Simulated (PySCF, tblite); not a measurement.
# C3H2F6O: protonation, NMR shifts, part 3 of 3

tblite 0.8.0 and PySCF 2.14.0. Atoms count from 0. Earlier steps stand in the parts before.

## 15. Single point (C₃H₃F₆O+): wB97X-D3(BJ)/def2-TZVP in diethylether

Geometry: PBE0-D3(BJ)/def2-SVP.

What the job is given:

```
{"job": {"kind": "sp", "xc": "wB97X", "basis": "def2-TZVP", "d3": "d3bj", "grid": 2, "solvent": "diethylether"}, "charge": 1, "multiplicity": 1}
O     -1.045762    -0.568826     1.051901
C     -0.335548    -0.206269    -0.187005
C     -0.518114     1.320444    -0.329577
F     -1.715775     1.595150    -0.786620
F     -0.396853     1.846665     0.900593
F      0.403380     1.803192    -1.118674
C      1.116975    -0.700582    -0.052262
F      1.696805    -0.707983    -1.219368
F      1.041282    -1.948465     0.435294
F      1.788937     0.038841     0.807954
H     -0.836730    -1.481270     1.359452
H     -0.847270    -0.738705    -1.000916
H     -0.904043     0.098426     1.767034
```

The program printed:

```text
final grid: 130576 points
cycle   1  E = -790.6133790785  dE = -1.839e-03  |g| = 2.785e-02  |ddm| = 2.652e-01
cycle   2  E = -790.6134677625  dE = -8.868e-05  |g| = 2.494e-02  |ddm| = 3.771e-02
cycle   3  E = -790.6135527012  dE = -8.494e-05  |g| = 3.563e-03  |ddm| = 1.323e-02
cycle   4  E = -790.6135562534  dE = -3.552e-06  |g| = 9.233e-04  |ddm| = 5.887e-03
cycle   5  E = -790.6135565647  dE = -3.113e-07  |g| = 3.597e-04  |ddm| = 2.103e-03
cycle   6  E = -790.6135565880  dE = -2.330e-08  |g| = 9.013e-05  |ddm| = 3.258e-04
cycle   7  E = -790.6135565896  dE = -1.679e-09  |g| = 3.231e-05  |ddm| = 1.570e-04
converged SCF energy = -790.6135565896
```

Wall time 29 s (1 thread of Arm Neoverse V2, shared host); peak memory 1.6 GiB.

## 16. Protonation: wB97X-D3(BJ)/def2-TZVP

This step combines the energies above: geometries from PBE0-D3(BJ)/def2-SVP, zero-point and thermal terms from PBE0-D3(BJ)/def2-SVP.

What the job is given:

```
{"job": {"kind": "pa", "geom": {"xc": "PBE0", "basis": "def2-SVP", "d3": "d3bj", "grid": 1}, "hess": 1, "level": {"xc": "wB97X", "basis": "def2-TZVP", "d3": "d3bj", "solvents": ["tetrahydrofuran", "diethylether"]}}, "charge": 0, "multiplicity": 1}
O     -1.238816     0.254231     1.016666
C     -0.458233    -0.021063    -0.091439
C      0.216042     1.287778    -0.499098
F     -0.704318     2.155998    -0.906124
F      0.886200     1.834374     0.503529
F      1.061697     1.077325    -1.508302
C      0.535967    -1.147128     0.207957
F      1.123081    -1.590319    -0.897786
F     -0.148592    -2.168566     0.747247
F      1.473377    -0.790143     1.073009
H     -1.701582    -0.550960     1.274028
H     -1.038651    -0.352362    -0.974767
```

Output (the driver's rows laid out field by field):

```text
protonation site by site, wB97X-D3(BJ)/def2-TZVP // PBE0-D3(BJ)/def2-SVP

row 1
  formula                 C3H3F6O
  charge                  1
  multiplicity            1
  smiles                  [OH2+]C(C(F)(F)F)C(F)(F)F
  kept                    yes
  pieces                  1
  point_group             C1
  atom                    0
  element                 O
  electronic              700.91
  enthalpy                675.1
  free_energy             643.4
  solution                tetrahydrofuran 887.34, diethylether 856.96
  share_gas               1.0
  share_solution          tetrahydrofuran 1.0, diethylether 1.0
```

Wall time 25 min (1 thread of Arm Neoverse V2, shared host); peak memory 1.6 GiB.

Energy given off on adding a proton (kJ/mol, gas phase, 298 K for the thermal columns):

| site | product | electronic | enthalpy | free energy |
| --- | --- | --- | --- | --- |
| O0 | [OH2+]C(C(F)(F)F)C(F)(F)F | 700.9 | 675.1 | 643.4 |

Free energies in a continuum (kJ/mol, same sign; the bare proton is left unsolvated, so these are no solution acidities or basicities): diethylether: O0 857.0; tetrahydrofuran: O0 887.3.

## 17. NMR shifts: GIAO PBE0/pcSseg-1

The job, as its differences from that of step 16:

```diff
@@ -1,2 +1,2 @@
-{"job": {"kind": "pa", "geom": {"xc": "PBE0", "basis": "def2-SVP", "d3": "d3bj", "grid": 1}, "hess": 1, "level": {"xc": "wB97X", "basis": "def2-TZVP", "d3": "d3bj", "solvents": ["tetrahydrofuran", "diethylether"]}}, "charge": 0, "multiplicity": 1}
+{"job": {"kind": "nmr", "xc": "PBE0", "basis": "pcSseg-1", "pop": false}, "charge": 0, "multiplicity": 1}
 O     -1.238816     0.254231     1.016666
```

With the program's defaults for keys left out, this is: GIAO PBE0/pcSseg-1 NMR shielding, non-relativistic, gas phase.

The program printed:

```text
coarse grid: 12104 points
cycle   1  E = -788.5907150604  dE =  1.937e+00  |g| = 1.326e+00  |ddm| = 3.046e+00
cycle   2  E = -788.2361470552  dE =  3.546e-01  |g| = 2.044e+00  |ddm| = 1.761e+00
cycle   3  E = -788.8799604624  dE = -6.438e-01  |g| = 8.152e-02  |ddm| = 1.144e+00
cycle   4  E = -788.8807463810  dE = -7.859e-04  |g| = 5.253e-02  |ddm| = 8.540e-02
cycle   5  E = -788.8812390441  dE = -4.927e-04  |g| = 1.109e-02  |ddm| = 3.538e-02
cycle   6  E = -788.8812543831  dE = -1.534e-05  |g| = 3.584e-03  |ddm| = 7.577e-03
cycle   7  E = -788.8812565712  dE = -2.188e-06  |g| = 4.123e-04  |ddm| = 2.696e-03
final grid: 125200 points
cycle   8  E = -788.9863075715  dE = -5.702e-05  |g| = 8.807e-03  |ddm| = 2.321e-02
cycle   9  E = -788.9862936809  dE =  1.389e-05  |g| = 1.291e-02  |ddm| = 1.240e-02
cycle  10  E = -788.9863210064  dE = -2.733e-05  |g| = 4.467e-04  |ddm| = 7.141e-03
cycle  11  E = -788.9863210347  dE = -2.835e-08  |g| = 2.333e-04  |ddm| = 5.090e-04
cycle  12  E = -788.9863210434  dE = -8.713e-09  |g| = 7.713e-05  |ddm| = 1.880e-04
cycle  13  E = -788.9863210442  dE = -8.069e-10  |g| = 1.594e-05  |ddm| = 4.857e-05
converged SCF energy = -788.9863210442

GIAO shielding tensors (ppm)
atom      isotropic    diamagn.    paramagn.     s11        s22        s33       span
  0 O      309.673     386.661     -76.988    272.255    299.999    356.767     84.512
  1 C      111.432     246.770    -135.338     99.999    108.921    125.377     25.378
  2 C       57.920     240.174    -182.254     51.330     58.909     63.522     12.192
  3 F      257.220     470.478    -213.258    178.745    250.621    342.295    163.550
  4 F      270.920     472.197    -201.277    195.132    279.939    337.687    142.555
  5 F      262.627     472.978    -210.352    185.883    265.348    336.650    150.766
  6 C       56.895     242.014    -185.119     52.066     57.372     61.246      9.180
  7 F      261.720     472.512    -210.792    184.022    269.019    332.117    148.095
  8 F      266.214     472.563    -206.349    181.710    264.878    352.052    170.342
  9 F      273.632     472.825    -199.194    199.195    281.994    339.705    140.510
 10 H       29.835      30.853      -1.018     19.711     27.204     42.590     22.878
 11 H       27.345      29.483      -2.138     25.363     26.423     30.248      4.885
```

Wall time 20 s (1 thread of Arm Neoverse V2, shared host); peak memory 1.1 GiB.

The references, computed at this level on geometries of the same kind, shield at (ppm): ¹H TMS 31.27, ¹³C TMS 184.4, ¹⁹F CFCl3 177.2, ¹⁷O H2O 334.6. Their shielding less the atom's gives the shift. The references are single molecules in the gas phase, so shifts against H2O, NH3, PH3, H3PO4 or CFCl3 are not on the usual liquid scales and can be off by tens of ppm. Atoms listed in one row are averaged.

```
                 atoms                        environment  σ (ppm)  δ (ppm)  δ scaled to CDCl3
                C2, C6                         CF3 carbon     57.4    127.0              122.8
                    C1                 sp3 CH bonded to O    111.4     73.0               70.4
                   H11  hydrogen on an sp3 CH bonded to O    27.34     3.92               3.93
                   H10      hydrogen on an alcohol oxygen    29.84     1.43                  –
                    O0                     alcohol oxygen    309.7     24.9                  –
F3, F4, F5, F7, F8, F9            fluorine of a CF3 group    265.4    -88.1                  –
```

The scaled column applies a straight-line fit of computed shieldings to shifts measured in CDCl3, and one for carbons that bear F (root-mean-square error 0.21 ppm for H, 2.0 ppm for C).

## 18. NMR shifts (C₃H₃F₆O+): GIAO PBE0/pcSseg-1

What the job is given:

```
{"job": {"kind": "nmr", "xc": "PBE0", "basis": "pcSseg-1", "pop": false}, "charge": 1, "multiplicity": 1}
O     -1.045762    -0.568826     1.051901
C     -0.335548    -0.206269    -0.187005
C     -0.518114     1.320444    -0.329577
F     -1.715775     1.595150    -0.786620
F     -0.396853     1.846665     0.900593
F      0.403380     1.803192    -1.118674
C      1.116975    -0.700582    -0.052262
F      1.696805    -0.707983    -1.219368
F      1.041282    -1.948465     0.435294
F      1.788937     0.038841     0.807954
H     -0.836730    -1.481270     1.359452
H     -0.847270    -0.738705    -1.000916
H     -0.904043     0.098426     1.767034
```

Method: GIAO PBE0/pcSseg-1 NMR shielding, non-relativistic, gas phase.

The program printed:

```text
coarse grid: 12720 points
cycle   1  E = -788.8677176247  dE =  2.362e+00  |g| = 1.274e+00  |ddm| = 3.132e+00
cycle   2  E = -788.5683869598  dE =  2.993e-01  |g| = 1.950e+00  |ddm| = 1.642e+00
cycle   3  E = -789.1430875497  dE = -5.747e-01  |g| = 8.440e-02  |ddm| = 9.937e-01
cycle   4  E = -789.1440006824  dE = -9.131e-04  |g| = 3.685e-02  |ddm| = 7.364e-02
cycle   5  E = -789.1442242428  dE = -2.236e-04  |g| = 1.027e-02  |ddm| = 2.899e-02
cycle   6  E = -789.1442415245  dE = -1.728e-05  |g| = 2.749e-03  |ddm| = 7.285e-03
cycle   7  E = -789.1442425661  dE = -1.042e-06  |g| = 8.181e-04  |ddm| = 2.054e-03
final grid: 130576 points
cycle   8  E = -789.2473213736  dE = -6.169e-05  |g| = 8.459e-03  |ddm| = 2.432e-02
cycle   9  E = -789.2473099845  dE =  1.139e-05  |g| = 1.207e-02  |ddm| = 1.089e-02
cycle  10  E = -789.2473341093  dE = -2.412e-05  |g| = 5.498e-04  |ddm| = 5.961e-03
cycle  11  E = -789.2473341519  dE = -4.263e-08  |g| = 2.201e-04  |ddm| = 4.867e-04
cycle  12  E = -789.2473341589  dE = -6.933e-09  |g| = 7.689e-05  |ddm| = 1.522e-04
cycle  13  E = -789.2473341597  dE = -8.631e-10  |g| = 1.654e-05  |ddm| = 4.904e-05
converged SCF energy = -789.2473341597

GIAO shielding tensors (ppm)
atom      isotropic    diamagn.    paramagn.     s11        s22        s33       span
  0 O      278.120     389.017    -110.897    226.048    290.695    317.616     91.568
  1 C       98.702     254.768    -156.065     84.842     90.997    120.268     35.426
  2 C       62.606     240.485    -177.879     45.077     67.112     75.629     30.552
  3 F      246.364     468.959    -222.595    179.291    237.384    322.417    143.126
  4 F      267.533     473.095    -205.562    185.904    270.126    346.569    160.665
  5 F      259.419     470.410    -210.992    198.593    263.339    316.324    117.731
  6 C       61.991     241.430    -179.439     45.975     68.714     71.284     25.309
  7 F      256.593     469.712    -213.119    190.905    267.226    311.648    120.743
  8 F      259.754     472.522    -212.768    180.888    252.151    346.222    165.334
  9 F      266.100     472.510    -206.410    198.873    267.749    331.680    132.807
 10 H       24.011      27.121      -3.110     14.359     20.521     37.153     22.794
 11 H       26.136      28.776      -2.640     24.261     24.907     29.241      4.980
 12 H       23.743      27.841      -4.098     14.913     21.315     35.002     20.089
```

Wall time 22 s (1 thread of Arm Neoverse V2, shared host); peak memory 1.1 GiB.

Shifts follow as δ = σ(reference) − σ, with reference shieldings (ppm) from runs at the same level and on the same kind of geometry: ¹H TMS 31.27, ¹³C TMS 184.4, ¹⁹F CFCl3 177.2, ¹⁷O H2O 334.6. The references are single molecules in the gas phase, so shifts against H2O, NH3, PH3, H3PO4 or CFCl3 are not on the usual liquid scales and can be off by tens of ppm. Atoms listed in one row are averaged.

| atoms | environment | σ (ppm) | δ (ppm) |
| --- | --- | --- | --- |
| C2, C6 | carbon bonded to C, 3 F | 62.3 | 122.1 |
| C1 | carbon bonded to 2 C, O, H | 98.7 | 85.7 |
| H10, H12 | hydrogen on an oxygen bonded to C | 23.88 | 7.39 |
| H11 | hydrogen on a carbon bonded to 2 C, O | 26.14 | 5.13 |
| O0 | oxygen bonded to C, 2 H | 278.1 | 56.4 |
| F3, F4, F5, F7, F8, F9 | fluorine bonded to C | 259.3 | -82.0 |

## 19. Spectra of the species

What the job is given:

```
{"job": {"kind": "pa", "geom": {"xc": "PBE0", "basis": "def2-SVP", "d3": "d3bj", "grid": 1}, "hess": 1, "level": {"xc": "wB97X", "basis": "def2-TZVP", "d3": "d3bj", "solvents": ["tetrahydrofuran", "diethylether"]}, "spectra": true}, "charge": 0, "multiplicity": 1}
O     -1.238816     0.254231     1.016666
C     -0.458233    -0.021063    -0.091439
C      0.216042     1.287778    -0.499098
F     -0.704318     2.155998    -0.906124
F      0.886200     1.834374     0.503529
F      1.061697     1.077325    -1.508302
C      0.535967    -1.147128     0.207957
F      1.123081    -1.590319    -0.897786
F     -0.148592    -2.168566     0.747247
F      1.473377    -0.790143     1.073009
H     -1.701582    -0.550960     1.274028
H     -1.038651    -0.352362    -0.974767
```

The program printed:

```text
nmr OC(C(F)(F)F)C(F)(F)F +0: GIAO PBE0/pcSseg-1 NMR shielding, non-relativistic, gas phase
nmr [OH2+]C(C(F)(F)F)C(F)(F)F +1: GIAO PBE0/pcSseg-1 NMR shielding, non-relativistic, gas phase
```

Run time: 42 s. Hardware: 1 thread of Arm Neoverse V2, shared host; peak memory 1.1 GiB.

This step only lists the spectra that were run on the species above.

## 20. Results

This closing draws on all 3 parts.

```
                                                                 quantity                  value
                                strongest single infrared mode (GFN2-xTB)  1118 cm⁻¹, 432 km/mol
                                             zero-point energy (GFN2-xTB)          36.0 kcal/mol
                                                              point group                     C1
                                     rotational constants (main isotopes)   2.13, 1.07, 0.94 GHz
                       proton affinity (−ΔH), O0 (wB97X-D3(BJ)/def2-TZVP)           675.1 kJ/mol
  ¹³C shifts against TMS (PBE0/pcSseg-1, means over atoms taken as alike)        127.0, 73.0 ppm
                                    ¹H shifts against TMS (PBE0/pcSseg-1)         3.92, 1.43 ppm
                                   ¹⁷O shifts against H2O (PBE0/pcSseg-1)               24.9 ppm
¹⁹F shifts against CFCl3 (PBE0/pcSseg-1, means over atoms taken as alike)              -88.1 ppm
```

What this shows: All 30 modes are real, so the xTB geometry is a minimum. The strongest single mode, at 1118 cm⁻¹, is carried by C6, C2, F7. Unscaled tight-binding wavenumbers are off by several per cent, some by more. Its intensities can rank the bands wrongly. Relaxing lowered the energy by 0.034 eV in 8 steps; the close pair that moved most is C1–C6, from 1.545 to 1.532 Å (PBE0/def2-SVP). The proton affinity (−ΔH) at O0 is 675.1 kJ/mol at wB97X-D3(BJ)/def2-TZVP; zero-point and thermal terms move it by -25.8 kJ/mol from the electronic value. The most deshielded hydrogen is H11 (hydrogen on an sp3 CH bonded to O), at 3.92 ppm: its carbon carries O, an electronegative neighbour. At PBE0/pcSseg-1: The largest span, 153 ppm, is at F3, F4, F5, F7, F8, F9, where the paramagnetic term is -207 ppm.
